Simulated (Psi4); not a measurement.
# HF/6-31G(d) (spherical functions) run of CH3BFNO (SMILES NC1(F)BO1)

Aim: the vertical ionisation energy of CH3BFNO at HF/6-31G* (spherical functions), from 2 runs. 

The results are computed with Psi4 1.11.

1 further run of the same task is left out (set aside as unsound or not needed).

## Step 1: The system as given

CH3BFNO has 8 atoms, charge 0, and is taken as a singlet. As SMILES, `NC1(F)BO1`. The coordinates come from a PBE0-D4/def2-TZVP relaxation. This is one conformer, not always the lowest.

Bond lengths: N1–C2 1.387 Å, C2–F3 1.372 Å, C2–B4 1.510 Å, C2–O5 1.462 Å, B4–O5 1.335 Å, N1–H6 1.009 Å, N1–H7 1.013 Å, B4–H8 1.182 Å. Some angles: N1–C2–F3 113.8°, N1–C2–B4 127.1°, N1–C2–O5 115.3°, F3–C2–B4 118.6°, F3–C2–O5 108.3°, B4–C2–O5 53.3°, C2–B4–O5 61.5°, C2–O5–B4 65.2°, C2–N1–H6 112.2°, C2–N1–H7 112.6°.

## Step 2: Energy and forces at HF/6-31G(d) (spherical functions)

Contents of ch3bfno.json:

```json
{
  "schema_name": "qcschema_input",
  "schema_version": 1,
  "molecule": {
    "schema_name": "qcschema_molecule",
    "schema_version": 2,
    "symbols": ["N", "C", "F", "B", "O", "H", "H", "H"],
    "geometry": [-0.81447196, 2.17016148, 0.34884344, 0.10223418, -0.11565124, -0.54726469, 0.23073556, -0.25076666, -3.13373283, 0.63797154, -2.47024999, 0.97339793, 2.54527212, -0.89384046, 0.48244708, -2.72026076, 2.21116854, 0.3994881, -0.14229638, 3.66909224, -0.63532592, 0.33485947, -4.42781728, 2.00670017],
    "molecular_charge": 0,
    "molecular_multiplicity": 1,
    "fix_symmetry": "c1",
    "fix_com": true,
    "fix_orientation": true
  },
  "driver": "gradient",
  "model": {
    "method": "hf",
    "basis": "6-31G*"
  },
  "keywords": {
    "reference": "rhf",
    "puream": true,
    "e_convergence": 1e-09,
    "d_convergence": 1e-08,
    "scf_type": "pk",
    "scf_properties": ["DIPOLE", "WIBERG_LOWDIN_INDICES", "QUADRUPOLE"]
  }
}
```

The run is started by

```console
$ psi4 --qcschema ch3bfno.json -n 1 --memory 1600MB
```

stdout:

```text
Psi4 1.11 release

gradient() will perform analytic gradient computation.

   => Loading Basis Set <=

    Name: 6-31G*
    Role: ORBITAL
    Keyword: BASIS

         ---------------------------------------------------------
                                   SCF
                              RHF Reference
                        1 Threads,   1525 MiB Core
         ---------------------------------------------------------

  ==> Geometry <==

    Molecular point group: c1
    Full point group: C1

    Geometry (in Bohr), charge = 0, multiplicity = 1:

       Center              X                  Y                   Z               Mass
    ------------   -----------------  -----------------  -----------------  -----------------
         N           -0.814471960000     2.170161480000     0.348843440000    14.003074004430
         C            0.102234180000    -0.115651240000    -0.547264690000    12.000000000000
         F            0.230735560000    -0.250766660000    -3.133732830000    18.998403162730
         B            0.637971540000    -2.470249990000     0.973397930000    11.009305360000
         O            2.545272120000    -0.893840460000     0.482447080000    15.994914619570
         H           -2.720260760000     2.211168540000     0.399488100000     1.007825032230
         H           -0.142296380000     3.669092240000    -0.635325920000     1.007825032230
         H            0.334859470000    -4.427817280000     2.006700170000     1.007825032230

  Running in c1 symmetry.

  Rotational constants: A =      0.22627  B =      0.18857  C =      0.13108 [cm^-1]
  Rotational constants: A =   6783.47696  B =   5653.06470  C =   3929.58014 [MHz]
  Nuclear repulsion =  167.411286307521351

  Charge       = 0
  Multiplicity = 1
  Electrons    = 38
  Nalpha       = 19
  Nbeta        = 19

  ==> Algorithm <==

  SCF Algorithm Type is PK.
  DIIS enabled.
  MOM disabled.
  Fractional occupation disabled.
  Guess Type is SAD.
  Energy threshold   = 1.00e-09
  Density threshold  = 1.00e-08
  Integral threshold = 1.00e-12

  ==> Primary Basis <==

  Basis Set: 6-31G*
    Blend: 6-31G*
    Number of shells: 36
    Number of basis functions: 76
    Number of Cartesian functions: 81
    Spherical Harmonics?: true
    Max angular momentum: 2

  ==> Integral Setup <==

  Using in-core PK algorithm.
   Calculation information:
      Number of atoms:                   8
      Number of AO shells:              36
      Number of primitives:             87
      Number of atomic orbitals:        81
      Number of basis functions:        76

      Integral cutoff                 1.00e-12
      Number of threads:                 1

  Performing in-core PK
  Using 8564402 doubles for integral storage.
  We computed 215153 shell quartets total.
  Whereas there are 222111 unique shell quartets.

  ==> DiskJK: Disk-Based J/K Matrices <==

    J tasked:                  Yes
    K tasked:                  Yes
    wK tasked:                  No
    Memory [MiB]:             1144
    Schwarz Cutoff:          1E-12

  Minimum eigenvalue in the overlap matrix is 3.9194863823E-03.
  Reciprocal condition number of the overlap matrix is 8.1032952932E-04.
    Using symmetric orthogonalization.

  ==> Pre-Iterations <==

  SCF Guess: Superposition of Atomic Densities via on-the-fly atomic UHF (no occupation information).

   -------------------------
    Irrep   Nso     Nmo
   -------------------------
     A         76      76
   -------------------------
    Total      76      76
   -------------------------

  ==> Iterations <==

                        Total Energy        Delta E     RMS |[F,P]|

   @RHF iter SAD:  -292.24482950305259   -2.92245e+02   0.00000e+00
   @RHF iter   1:  -292.91740678588275   -6.72577e-01   6.41923e-03 DIIS/ADIIS
   @RHF iter   2:  -292.99220834159894   -7.48016e-02   3.84774e-03 DIIS/ADIIS
   @RHF iter   3:  -293.02309876096990   -3.08904e-02   6.53296e-04 DIIS/ADIIS
   @RHF iter   4:  -293.02441774226884   -1.31898e-03   2.40790e-04 DIIS/ADIIS
   @RHF iter   5:  -293.02461010855905   -1.92366e-04   5.26863e-05 DIIS
   @RHF iter   6:  -293.02462596316406   -1.58546e-05   1.58218e-05 DIIS
   @RHF iter   7:  -293.02462815071340   -2.18755e-06   6.49556e-06 DIIS
   @RHF iter   8:  -293.02462842724901   -2.76536e-07   2.52929e-06 DIIS
   @RHF iter   9:  -293.02462848484265   -5.75936e-08   7.46660e-07 DIIS
   @RHF iter  10:  -293.02462849028683   -5.44418e-09   2.12028e-07 DIIS
   @RHF iter  11:  -293.02462849063471   -3.47882e-10   4.77386e-08 DIIS
   @RHF iter  12:  -293.02462849064773   -1.30171e-11   1.51164e-08 DIIS
   @RHF iter  13:  -293.02462849064915   -1.42109e-12   4.26565e-09 DIIS
  Energy and wave function converged.

  ==> Post-Iterations <==

    Orbital Energies [Eh]
    ---------------------

    Doubly Occupied:

       1A    -26.288258     2A    -20.597195     3A    -15.570719
       4A    -11.386028     5A     -7.648267     6A     -1.609469
       7A     -1.416795     8A     -1.211389     9A     -0.873629
      10A     -0.765557    11A     -0.729826    12A     -0.706756
      13A     -0.671144    14A     -0.644707    15A     -0.618206
      16A     -0.557928    17A     -0.528960    18A     -0.444602
      19A     -0.422308

    Virtual:

      20A      0.133848    21A      0.224045    22A      0.244688
      23A      0.286835    24A      0.303304    25A      0.359649
      26A      0.419460    27A      0.473109    28A      0.516702
      29A      0.578144    30A      0.662503    31A      0.718235
      32A      0.765351    33A      0.806293    34A      0.840637
      35A      0.905564    36A      0.954806    37A      0.999962
      38A      1.107498    39A      1.119180    40A      1.139045
      41A      1.183141    42A      1.221151    43A      1.286113
      44A      1.322506    45A      1.426469    46A      1.476793
      47A      1.506281    48A      1.589390    49A      1.621825
      50A      1.631929    51A      1.673168    52A      1.719729
      53A      1.789966    54A      1.863712    55A      1.962801
      56A      2.043607    57A      2.090941    58A      2.115489
      59A      2.128116    60A      2.224970    61A      2.263617
      62A      2.324651    63A      2.389046    64A      2.417097
      65A      2.465675    66A      2.578403    67A      2.616271
      68A      2.668845    69A      2.710113    70A      2.780007
      71A      2.999305    72A      3.078852    73A      3.199095
      74A      3.240182    75A      3.267636    76A      3.422844

    Final Occupation by Irrep:
              A
    DOCC [    19 ]
    NA   [    19 ]
    NB   [    19 ]

  @RHF Final Energy:  -293.02462849064915

   => Energetics <=

    Nuclear Repulsion Energy =            167.4112863075213511
    One-Electron Energy =                -735.4883456038694476
    Two-Electron Energy =                 275.0524308056989753
    Total Energy =                       -293.0246284906491496

Computation Completed

Properties will be evaluated at   0.000000,   0.000000,   0.000000 [a0]

Properties computed using the SCF density matrix

 Multipole Moments:

 ------------------------------------------------------------------------------------
     Multipole            Electronic (a.u.)      Nuclear  (a.u.)        Total (a.u.)
 ------------------------------------------------------------------------------------

 L = 1.  Multiply by 2.5417464519 to convert [e a0] to [Debye]
 Dipole X            :        -18.9345442           18.0130584           -0.9214858
 Dipole Y            :          5.8654095           -5.8092072            0.0562024
 Dipole Z            :         18.7581552          -18.5478509            0.2103043
 Magnitude           :                                                    0.9468488

 L = 2.  Multiply by 1.3450342976 to convert [e a0^2] to [Debye ang]
 Quadrupole XX       :        -88.0252704           66.5799305          -21.4453399
 Quadrupole XY       :         46.3514383          -47.0644715           -0.7130333
 Quadrupole XZ       :         -4.1625797            3.7721993           -0.3903804
 Quadrupole YY       :       -125.6814643          108.4727637          -17.2087006
 Quadrupole YZ       :         11.0445262          -13.0539638           -2.0094377
 Quadrupole ZZ       :       -125.3287825          102.2210016          -23.1077810
 Traceless XX        :         24.9865687          -25.8446347           -0.8580661
 Traceless YY        :        -12.6696252           16.0481984            3.3785732
 Traceless ZZ        :        -12.3169435            9.7964363           -2.5205072

 ------------------------------------------------------------------------------------

  Wiberg Bond Indices using Orthogonal Lowdin Orbitals:

  Irrep: 1 Size: 8 x 8

                 1                   2                   3                   4                   5

    1     0.00000000000000     1.29115870434645     0.06576082134432     0.06010193737227     0.05756698302131
    2     1.29115870434645     0.00000000000000     1.14936341886511     1.03581271141976     1.02138223119175
    3     0.06576082134432     1.14936341886511     0.00000000000000     0.06225147104403     0.06284178739382
    4     0.06010193737227     1.03581271141976     0.06225147104403     0.00000000000000     1.59645000027373
    5     0.05756698302131     1.02138223119175     0.06284178739382     1.59645000027373     0.00000000000000
    6     0.89216267929858     0.03592063272718     0.00160758965078     0.00382799740684     0.01120565898944
    7     0.89035849071009     0.03401238202487     0.00579750231650     0.01557751745477     0.00300572101650
    8     0.00162455451185     0.02929530260835     0.00132771587378     0.95981356988130     0.01688220555446

                 6                   7                   8

    1     0.89216267929858     0.89035849071009     0.00162455451185
    2     0.03592063272718     0.03401238202487     0.02929530260835
    3     0.00160758965078     0.00579750231650     0.00132771587378
    4     0.00382799740684     0.01557751745477     0.95981356988130
    5     0.01120565898944     0.00300572101650     0.01688220555446
    6     0.00000000000000     0.00812710457013     0.00064915959381
    7     0.00812710457013     0.00000000000000     0.00019553731751
    8     0.00064915959381     0.00019553731751     0.00000000000000

  Atomic Valences:

 #  #
 Irrep: 1
      1:    3.258734170604881
      2:    4.596945383183477
      3:    1.348950306488337
      4:    3.733835204852713
      5:    2.769334587441006
      6:    0.953500822236758
      7:    0.957074255410363
      8:    1.009788045341059

	total time  =          2 seconds =       0.03 minutes

         ------------------------------------------------------------
                                   SCF GRAD
         ------------------------------------------------------------

  ==> Geometry <==

    Molecular point group: c1
    Full point group: C1

    Geometry (in Bohr), charge = 0, multiplicity = 1:

       Center              X                  Y                   Z               Mass
    ------------   -----------------  -----------------  -----------------  -----------------
         N           -0.814471960000     2.170161480000     0.348843440000    14.003074004430
         C            0.102234180000    -0.115651240000    -0.547264690000    12.000000000000
         F            0.230735560000    -0.250766660000    -3.133732830000    18.998403162730
         B            0.637971540000    -2.470249990000     0.973397930000    11.009305360000
         O            2.545272120000    -0.893840460000     0.482447080000    15.994914619570
         H           -2.720260760000     2.211168540000     0.399488100000     1.007825032230
         H           -0.142296380000     3.669092240000    -0.635325920000     1.007825032230
         H            0.334859470000    -4.427817280000     2.006700170000     1.007825032230

  Nuclear repulsion =  167.411286307521351

  ==> Basis Set <==

  Basis Set: 6-31G*
    Blend: 6-31G*
    Number of shells: 36
    Number of basis functions: 76
    Number of Cartesian functions: 81
    Spherical Harmonics?: true
    Max angular momentum: 2

  ==> DirectJKGrad: Integral-Direct SCF Gradients <==

    Gradient:                    1
    J tasked:                  Yes
    K tasked:                  Yes
    wK tasked:                  No
    Integrals threads:           1
    Schwarz Cutoff:          1E-12

  -Total Gradient:
     Atom            X                  Y                   Z
    ------   -----------------  -----------------  -----------------
       1        0.006207715094    -0.009539202206     0.003017548665
       2       -0.017837137663     0.009204131840     0.007432342822
       3        0.002665040659    -0.001697416824    -0.014016499531
       4       -0.011000582579    -0.003958047028     0.001347037914
       5        0.024374744870     0.001796041770     0.003273909759
       6       -0.009593569304    -0.000662872523     0.001974515091
       7        0.004150858305     0.008588681263    -0.004936208300
       8        0.001032930618    -0.003731316291     0.001907353580

	total time  =          3 seconds =       0.05 minutes

    Psi4 run time: 0:00:04.96
```

The result, in JSON:

```text
{
 "driver": "gradient",
 "model": {
  "method": "hf",
  "basis": "6-31G*"
 },
 "success": true,
 "return_result": [0.006207715094318722, -0.009539202206229516, 0.0030175486646649152, -0.01783713766262157, 0.00920413184009311, 0.007432342822228558, 0.002665040659293124, -0.0016974168244305414, -0.0140164995309906, -0.011000582579428542, -0.003958047027974088, 0.0013470379140705924, 0.02437474487010438, 0.0017960417703710985, 0.0032739097589986627, -0.009593569304045424, -0.000662872523420727, 0.001974515090605155, 0.004150858304532518, 0.008588681262946818, -0.004936208299776035, 0.001032930617979995, -0.003731316291139708, 0.0019073535796426538],
 "properties": {
  "calcinfo_nbasis": 76,
  "calcinfo_nmo": 76,
  "calcinfo_nalpha": 19,
  "calcinfo_nbeta": 19,
  "calcinfo_natom": 8,
  "nuclear_repulsion_energy": 167.41128630752135,
  "return_energy": -293.02462849064915,
  "return_gradient": [0.006207715094318722, -0.009539202206229516, 0.0030175486646649152, -0.01783713766262157, 0.00920413184009311, 0.007432342822228558, 0.002665040659293124, -0.0016974168244305414, -0.0140164995309906, -0.011000582579428542, -0.003958047027974088, 0.0013470379140705924, 0.02437474487010438, 0.0017960417703710985, 0.0032739097589986627, -0.009593569304045424, -0.000662872523420727, 0.001974515090605155, 0.004150858304532518, 0.008588681262946818, -0.004936208299776035, 0.001032930617979995, -0.003731316291139708, 0.0019073535796426538],
  "scf_one_electron_energy": -735.4883456038694,
  "scf_two_electron_energy": 275.052430805699,
  "scf_dipole_moment": [-0.9214857623197545, 0.05620238118230336, 0.21030430495060415],
  "scf_total_energy": -293.02462849064915,
  "scf_total_gradient": [0.006207715094318722, -0.009539202206229516, 0.0030175486646649152, -0.01783713766262157, 0.00920413184009311, 0.007432342822228558, 0.002665040659293124, -0.0016974168244305414, -0.0140164995309906, -0.011000582579428542, -0.003958047027974088, 0.0013470379140705924, 0.02437474487010438, 0.0017960417703710985, 0.0032739097589986627, -0.009593569304045424, -0.000662872523420727, 0.001974515090605155, 0.004150858304532518, 0.008588681262946818, -0.004936208299776035, 0.001032930617979995, -0.003731316291139708, 0.0019073535796426538],
  "scf_iterations": 13
 }
}
```

Wall time 6.3 s (1 thread of Intel Xeon Platinum 8259CL at 2.50GHz (Skylake/Cascade Lake), shared host); peak memory 0.25 GiB.

(Continued in part 2 of 2.)
